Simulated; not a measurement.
# In3OsRh: a trial structure relaxed

Aim: relax In3OsRh from this start, tetragonal perovskite type (P4mm, No. 99), and see where it ends.

Computed with an electronic-structure code (DFT PBE, scalar-relativistic, plane waves, PAW, unless a step's input says otherwise).

### Step 1. The starting structure

It takes space group P4mm (No. 99, tetragonal). Conventional cell: a = 4.377 Å, b = 4.377 Å, c = 4.432 Å, α = 90.00°, β = 90.00°, γ = 90.00°. In (site symmetry 4mm) is surrounded by 1 Rh at 2.04 Å. In (site symmetry 2mm) is surrounded by 2 Rh at 2.19 Å. Os (site symmetry 4mm) has 12 In at 3.07 to 3.16 Å as nearest neighbours. Around Rh (site symmetry 4mm) lie 5 In at 2.04 to 2.19 Å.

Coordinates:

```
CELL_PARAMETERS angstrom
4.37730 0.00000 0.00000
0.00000 4.37730 0.00000
0.00000 0.00000 4.43215
ATOMIC_POSITIONS crystal
In 0.50000 0.50000 0.97500
In 0.00000 0.50000 0.48500
In 0.50000 0.00000 0.48500
Os 0.00000 0.00000 0.00000
Rh 0.50000 0.50000 0.51500
```

### Step 2. Quick check of gap, pressure and forces

input.yaml reads:

```yaml
crystal:
  lattice:
    - [4.3772982715, 0.0, 0.0]
    - [0.0, 4.3772982715, 0.0]
    - [0.0, 0.0, 4.4321516333]
  atoms:
    - { symbol: In, position: [0.5, 0.5, 0.975] }
    - { symbol: In, position: [0.0, 0.5, 0.485] }
    - { symbol: In, position: [0.5, 0.0, 0.485] }
    - { symbol: Os, position: [0.0, 0.0, 0.0] }
    - { symbol: Rh, position: [0.5, 0.5, 0.515] }
basis:
  ecutwfc: 420
kpoints:
  mp_grid: { grid: [4, 4, 4] }
hamiltonian:
  xc: pbe
scf:
  occupations: { method: gaussian, width: 0.1 }
  lower_state_search: "off"
output:
  forces: true
  stress: true
  eigenvalues: true
```

The run is started by

```console
dft run input.yaml --threads 1 --pin off --max-ram 2560MiB --backend cpu --events-out ev --progress --plain --runs-dir out
```

The program printed, cut to the lines that bear on the results:

```text
Warning: RAYON_NUM_THREADS=1 ignored (pool sized by the plan → 1); use --threads N
[...]
Pseudopotentials: kind: paw
Pseudopotential: In, paw, valence charge 13, recommended cutoff 420 eV (normal), In.paw
Pseudopotential: Os, paw, valence charge 16, recommended cutoff 420 eV (normal), Os.paw
Pseudopotential: Rh, paw, valence charge 17, recommended cutoff 420 eV (normal), Rh.paw
Functional definition: PBE
[...]
Crystal: 5 atoms, lattice volume = 84.923 Å³
Basis set: ecut = 420 eV, 1687 PW (Γ), exchange–correlation on 60×60×60 points (8 copies of the dense FFT grid, shifted against one another)
Bands: 44, of which v1, the nominal top of the filled ones, is band 36 counted from 1 (35 counted from 0)
Symmetry: 8 space group operations
[...]
SCF converged after 7 iterations
Free energy (F): -34569.656251 eV
[...]
E sigma→0 (E₀):  -34569.647483 eV
Entropy (-TS):   -0.017536 eV (-3.507 meV/atom)
Fermi energy:    17.846820 eV
[...]
--- Forces (eV/Å), atoms counted from 1 ---
  atom   1  In    -0.00000000     0.00000000    12.04427543
  atom   2  In     0.00000000     0.00000000    -1.06320658
  atom   3  In     0.00000000     0.00000000    -1.06320658
  atom   4  Os     0.00000000     0.00000000    -0.12298120
  atom   5  Rh    -0.00000000     0.00000000    -9.79486981
[...]
--- Stress (GPa, compression-positive) ---
       67.239697       0.000000       0.000000
        0.000000      67.239697       0.000000
        0.000000       0.000000      74.028288
  P = ⅓ Tr σ = 69.5026 GPa (695.026 kbar)
--- Band table (eV; the first three rows and the last of 18) ---
[...]
```

Run time: 5.7 s. Hardware: 1 thread of Arm Neoverse V2, shared host; peak memory 0.34 GiB.

From the probe: pressure 69.5 GPa, largest force 12.04 eV/Å, gap on this mesh none (metal). Stress or forces are large, so a loose relaxation on a coarse mesh comes first.

[end of part 1 of 3]
